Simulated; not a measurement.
# HfGeMo: from a guess to a relaxed structure, part 2 of 2

Aim: relax a trial structure of HfGeMo and see where it ends.

DFT PBE, scalar-relativistic, plane waves, PAW.

## Step 4: Spin check on a coarse mesh

File input.yaml:

```yaml
crystal:
  lattice:
    - [3.5031513148, 0.0, 0.0]
    - [0.0, 3.5031513148, 0.0]
    - [0.0, 0.0, 5.240986457]
  atoms:
    - { symbol: Hf, position: [0.5, 0.5, 0.0] }
    - { symbol: Ge, position: [0.0, 0.0, 0.5] }
    - { symbol: Mo, position: [0.5, 0.5, 0.5], spin: 1.0 }
basis:
  ecutwfc: 420
kpoints:
  mp_grid: { grid: [6, 6, 4] }
hamiltonian:
  xc: pbe
scf:
  occupations: { method: gaussian, width: 0.1 }
  lower_state_search: "off"
output:
  forces: true
  stress: true
  eigenvalues: true
  populations: true
magnetization:
  spin_polarized: true
```

Run with:

```console
> dft run input.yaml --threads 1 --pin off --max-ram 2560MiB --backend cpu --events-out ev --progress --plain --runs-dir out
```

The program printed, cut to the lines that bear on the results:

```text
[...]
SCF converged after 19 iterations
Magnetization: -0.0000 μB (27.0000 up, 27.0000 down)
Absolute magnetization: 0.0000 μB (∫|ρ↑−ρ↓|, with the PAW one-centre terms)
Spin contamination: 0.0000 ħ² per cell (⟨S²⟩ above its minimum at these occupations)
Per-site moments (μB) at R_I (Å): [(-1.128760701143883e-5, 1.08095345675625), (-9.037496914909079e-8, 1.0218045957147806), (8.59784533773164e-6, 1.0218045957147806)]
Free energy (F): -24970.574698 eV
[...]
E sigma→0 (E₀):  -24970.568430 eV
Entropy (-TS):   -0.012536 eV (-4.179 meV/atom)
Fermi energy:    15.074612 eV
[...]
--- Forces (eV/Å), atoms counted from 1 ---
  atom   1  Hf     0.00000000    -0.00000000     0.00000000
  atom   2  Ge    -0.00000000     0.00000000     0.00000000
  atom   3  Mo     0.00000000     0.00000000     0.00000000
[...]
--- Stress (GPa, compression-positive) ---
       -0.028642       0.000000       0.000000
        0.000000      -0.028642       0.000000
        0.000000       0.000000       0.072183
  P = ⅓ Tr σ = 0.0050 GPa (0.050 kbar)
--- Band table (eV; the first three rows and the last of 60) ---
[...]
--- Löwdin populations: 3 sites ---
  site symbol       q [e]    m [muB]
     0     Hf     25.6258    -0.0000
     1     Ge     14.0297    -0.0000
     2     Mo     14.2330     0.0000
  spilling = 0.002064 (of n_electrons = 54.000000)
```

It took 11 s on 1 thread of Intel Xeon Platinum 8488C (Sapphire Rapids), shared host; peak memory 0.48 GiB.

Site by site:

| atom | Löwdin electrons |
| --- | --- |
| Hf1 | 25.63 |
| Ge2 | 14.03 |
| Mo3 | 14.23 |

The same cell is solved with trial moments on Mo. The largest site moment that stays is 0.00 μB and the cell's total 0.00 μB. The workflow keeps spin only above 0.25 μB on a site, so the next run goes without spin.

## Step 5: Full relaxation

The end of the coarse run is made exact in the group found at a tolerance of 0.06 Å and reduced to its primitive cell.

File input.yaml:

```yaml
crystal:
  lattice:
    - [3.5031513148, 0.0, 0.0]
    - [0.0, 3.5031513148, 0.0]
    - [0.0, 0.0, 5.240986457]
  atoms:
    - { symbol: Hf, position: [0.5, 0.5, 0.0] }
    - { symbol: Ge, position: [0.0, 0.0, 0.5] }
    - { symbol: Mo, position: [0.5, 0.5, 0.5] }
basis:
  ecutwfc: 420
kpoints:
  mp_grid: { grid: [14, 14, 10] }
hamiltonian:
  xc: pbe
scf:
  occupations: { method: gaussian, width: 0.1 }
output:
  forces: true
  stress: true
  eigenvalues: true
  write_density: true
  write_potential: true
  elf: true
  volumetric_format: npy
relax:
  adjacent_minimum: "off"
  f_tol: 0.01
  max_steps: 80
  cell: { stress_tol: 0.05 }
```

Run with:

```console
> dft run input.yaml --threads 1 --pin off --max-ram 2560MiB --backend cpu --events-out ev --progress --plain --runs-dir out
```

The program printed, cut to the lines that bear on the results:

```text
Warning: RAYON_NUM_THREADS=1 ignored (pool sized by the plan → 1); use --threads N
[...]
[... 5 set-up lines as earlier in the session ...]
[...]
Crystal: 3 atoms, lattice volume = 64.318 Å³
Basis set: ecut = 420 eV, 1261 PW (Γ), exchange–correlation on 48×48×72 points (8 copies of the dense FFT grid, shifted against one another)
Bands: 33, of which v1, the nominal top of the filled ones, is band 27 counted from 1 (26 counted from 0)
[... 1 set-up line as earlier in the session ...]
Space group: P4/mmm (ITA 123), of the structure as read, at distance tolerance 4.0e-5 Å
k-points: 216 of 1960
[...]
  atom   1  Hf     0.00000000     0.00000000     0.00000000
  atom   2  Ge     0.00000000     0.00000000     0.00000000
  atom   3  Mo    -0.00000000     0.00000000     0.00000000
[...]
--- Stress (GPa, compression-positive) ---
       -0.002051       0.000000       0.000000
        0.000000      -0.002051       0.000000
        0.000000       0.000000       0.002045
  P = ⅓ Tr σ = -0.0007 GPa (-0.007 kbar)
--- Band table (eV; the first three rows and the last of 216) ---
[...]
--- Relaxed structure (4 steps of the walk, 4 accepted, 1 SCFs on fresh bases) ---
  F+E_penalty+E_count = -24970.63802137 eV   max|allowed force component| = 1.269e-29 eV/Å   (the final SCF, on the basis selected at the relaxed cell)
  cell:  # Å, volume = 64.1594 Å³
    - [3.5074226746976453, -2.104904767098954e-35, 0.0]
    - [-2.104904767098954e-35, 3.5074226746976453, 0.0]
    - [0.0, 0.0, 5.215360019267629]
  atoms:
    - { symbol: Hf, position: [0.5, 0.5, 0.0] }
    - { symbol: Ge, position: [8.641171277554073e-35, 7.221109268909742e-36, 0.4999999999999999] }
    - { symbol: Mo, position: [0.5, 0.5, 0.4999999999999999] }
```

Wall time 97 s (1 thread of Intel Xeon Platinum 8488C (Sapphire Rapids), shared host); peak memory 0.71 GiB.

Relaxation path:

| step | E - E(step 1) (eV/cell) | largest force component (eV/Å) | pressure (GPa) | volume (Å³) |
| --- | --- | --- | --- | --- |
| 1 | 0.0000 | 0.0000 | -0.23 | 64.32 |
| 2 | -0.0011 | 0.0000 | 0.28 | 63.99 |
| 3 | -0.0012 | 0.0000 | -0.14 | 64.24 |
| 4 | -0.0012 | 0.0000 | 0.00 | 64.16 |
| 5 | -0.0012 | 0.0000 | 0.00 | 64.16 |

Step 1 is the start. Step 5 repeats the geometry before it on a plane-wave basis chosen anew for that cell, so its energy need not be comparable with the rows above.

|  | before | after | change |
| --- | --- | --- | --- |
| a (Å) | 3.503 | 3.507 | +0.1 % |
| b (Å) | 3.503 | 3.507 | +0.1 % |
| c (Å) | 5.241 | 5.215 | -0.5 % |
| volume (Å³/atom) | 21.44 | 21.39 | -0.2 % |
| shortest distance (Å) | 2.477 | 2.480 | +0.1 % |
| space group (0.01 Å) | P4/mmm | P4/mmm | same |

The run keeps the 16 symmetry operations of the start, so it could not have lowered the symmetry.

Density in a lattice plane of the grid's cell (edges 3.51 and 5.22 Å, at 0.500 of the third edge), which holds Hf and Mo.

Ten even steps from '0' (0.10 e/Å³) to '9' (35.56 e/Å³):
```
0000013575310000
0000001232100000
0000000000000000
0000000000000000
0000000000000000
0000000000000000
0000000000000000
0000000111000000
0000001111100000
0000001111100000
0000001111100000
0000000111000000
0000000000000000
0000000000000000
0000000000000000
0000000000000000
0000000000000000
0000001232100000
0000013575310000
0000014898410000
```
Columns run along the first of these edges and rows up along the second, over one cell in 16 and 20 even steps from the bottom left corner. Atoms in the plane (fractional): Hf at (0.50, 0.00), Mo at (0.50, 0.50).

ELF in the same plane.

Values, 12 rows by 8 columns:
```
0.38 0.17 0.31 0.75 0.83 0.75 0.31 0.17
0.29 0.20 0.15 0.34 0.51 0.34 0.15 0.20
0.28 0.29 0.32 0.33 0.33 0.33 0.32 0.29
0.31 0.25 0.23 0.41 0.54 0.41 0.23 0.25
0.37 0.19 0.26 0.68 0.66 0.68 0.26 0.19
0.40 0.17 0.35 0.69 0.29 0.69 0.35 0.17
0.37 0.19 0.26 0.68 0.66 0.68 0.26 0.19
0.31 0.25 0.23 0.41 0.54 0.41 0.23 0.25
0.28 0.29 0.32 0.33 0.33 0.33 0.32 0.29
0.29 0.20 0.15 0.34 0.51 0.34 0.15 0.20
0.38 0.17 0.31 0.75 0.83 0.75 0.31 0.17
0.45 0.19 0.50 0.84 0.77 0.84 0.50 0.19
```
Columns run along the first of these edges and rows up along the second, over one cell in 8 and 12 even steps from the bottom left corner. Atoms in the plane (fractional): Hf at (0.50, 0.00), Mo at (0.50, 0.50).

Both are smooth fields of the valence electrons: close to the nuclei they are not physical.

Maxima of ELF outside the ion cores: 0.57 beside Ge, off the lines to its neighbours, 1.2 Å from Ge; 0.45 between the atoms, 1.8 Å from Hf.

## Step 6: Variant: mp_grid.shift [0.5, 0.5, 0.5], hubbard.sites [{species: Hf, l: d, u_eff: 4.0}], hubbard.double_counting fll, chi_scale 0.0

File input.yaml:

```yaml
crystal:
  lattice:
    - [3.5074226747, 0.0, 0.0]
    - [0.0, 3.5074226747, 0.0]
    - [0.0, 0.0, 5.2153600193]
  atoms:
    - { symbol: Hf, position: [0.5, 0.5, 0.0] }
    - { symbol: Ge, position: [0.0, 0.0, 0.5] }
    - { symbol: Mo, position: [0.5, 0.5, 0.5] }
basis:
  ecutwfc: 420
kpoints:
  mp_grid: { grid: [14, 14, 10], shift: [0.5, 0.5, 0.5] }
hamiltonian:
  xc: pbe
  hubbard: { sites: [{ species: Hf, l: d, u_eff: 4.0 }], double_counting: fll }
scf:
  occupations: { method: gaussian, width: 0.1 }
  initial_density: { chi_scale: 0.0 }
output:
  forces: true
  eigenvalues: true
  stress: true
```

Run with:

```console
> dft run input.yaml --threads 1 --pin off --max-ram 2560MiB --backend cpu --events-out ev --progress --plain --runs-dir out
```

The program printed, cut to the lines that bear on the results:

```text
Warning: RAYON_NUM_THREADS=1 ignored (pool sized by the plan → 1); use --threads N
Hf: projections on atomic orbitals take those of the free atom [Kr 4d10] 4f14 5s2 5p6 5d2 6s2, of charge +0.00 (hamiltonian.pseudopotentials.projection_atoms); the dataset's partial waves leave at most 4.9e-5 of an orbital's norm unspanned inside its sphere
Ge: projections on atomic orbitals take those of the free atom [Ar] 3d10 4s2 4p2, of charge +0.00 (hamiltonian.pseudopotentials.projection_atoms); the dataset's partial waves leave at most 1.2e-6 of an orbital's norm unspanned inside its sphere
Mo: projections on atomic orbitals take those of the free atom [Ar 3d10] 4s2 4p6 4d5 5s1, of charge +0.00 (hamiltonian.pseudopotentials.projection_atoms); the dataset's partial waves leave at most 6.0e-6 of an orbital's norm unspanned inside its sphere
[...]
[... 1 set-up line as earlier in the session ...]
[...]
k-points: 140 of 1960
[...]
SCF iter   1: F=—  HF=-24968.228732 eV  |F-HF|=—  |Δ(HF+E_count)|=         —  Δρ=6.25e-2  dr2=7.89e0  ethr=3.10e-3  ⟨swp⟩=5.4  Hψ=15644  notcnv=0
[...]
SCF iter  11: F=-24966.881168 eV  HF=-24966.881168 eV  |F-HF|=4.73e-9  |Δ(HF+E_count)|=   6.69e-8  Δρ=8.18e-6  dr2=2.96e-8  ethr=1.85e-10  ⟨swp⟩=7.8  Hψ=21750  notcnv=0
[...]
SCF converged after 11 iterations
Free energy (F): -24966.881168 eV
[...]
E sigma→0 (E₀):  -24966.877395 eV
Entropy (-TS):   -0.007545 eV (-2.515 meV/atom)
Fermi energy:    15.506139 eV
[...]
--- Forces (eV/Å), atoms counted from 1 ---
  atom   1  Hf     0.00000000    -0.00000000     0.00000000
  atom   2  Ge     0.00000000    -0.00000000     0.00000000
  atom   3  Mo     0.00000000     0.00000000     0.00000000
[...]
--- Stress (GPa, compression-positive) ---
        3.119478       0.000000       0.000000
        0.000000       3.119478       0.000000
        0.000000       0.000000       4.462918
  P = ⅓ Tr σ = 3.5673 GPa (35.673 kbar)
--- Band table (eV; the first three rows and the last of 140) ---
[...]
Occupation matrices written to <dir>
```

Wall time 20 s (1 thread of Intel Xeon Platinum 8488C (Sapphire Rapids), shared host); peak memory 0.79 GiB.

| run | ending | energy change | pressure (GPa) | gap (eV) | force (eV/Å) | cycles | time |
| --- | --- | --- | --- | --- | --- | --- | --- |
| step 5 | converged | 0 | 0.0 | 0.00 | 0.00 | - | 97 s |
| variant | converged | +1.25 eV/atom (U changed: no physical gain or loss) | 3.6 | 0.00 | 0.00 | 11 | 20 s |

Changing the k-point mesh, Hubbard U and start moves the energy by +1.25 eV/atom, and the pressure goes from 0.0 to 3.6 GPa. The U term adds an energy of its own, so the shift says nothing about which run is better.

## Step 7: Outcome

This closing draws on all 2 parts. Changes of volume or cell count from the first structure of part 1.

| quantity | value |
| --- | --- |
| symmetry at the end (tolerance 0.05 Å) | space group P4/mmm (No. 123) |
| conventional cell | a = 3.507 Å, b = 3.507 Å, c = 5.215 Å, α = 90.00°, β = 90.00°, γ = 90.00° |
| volume | 21.39 Å³/atom |
| energy over the elements | +0.58 eV/atom |
| gap on the mesh | none (metal) |

What this shows: The space group P4/mmm (No. 123) is kept, and the volume per atom grows by 7.3 % from the first guess. The formation energy is positive, so the separate elements lie lower. No finished test with a distortion of lower symmetry is shown, so the end may be a saddle point. Spin-orbit coupling is left out for Hf. Other magnetic orders were not searched.
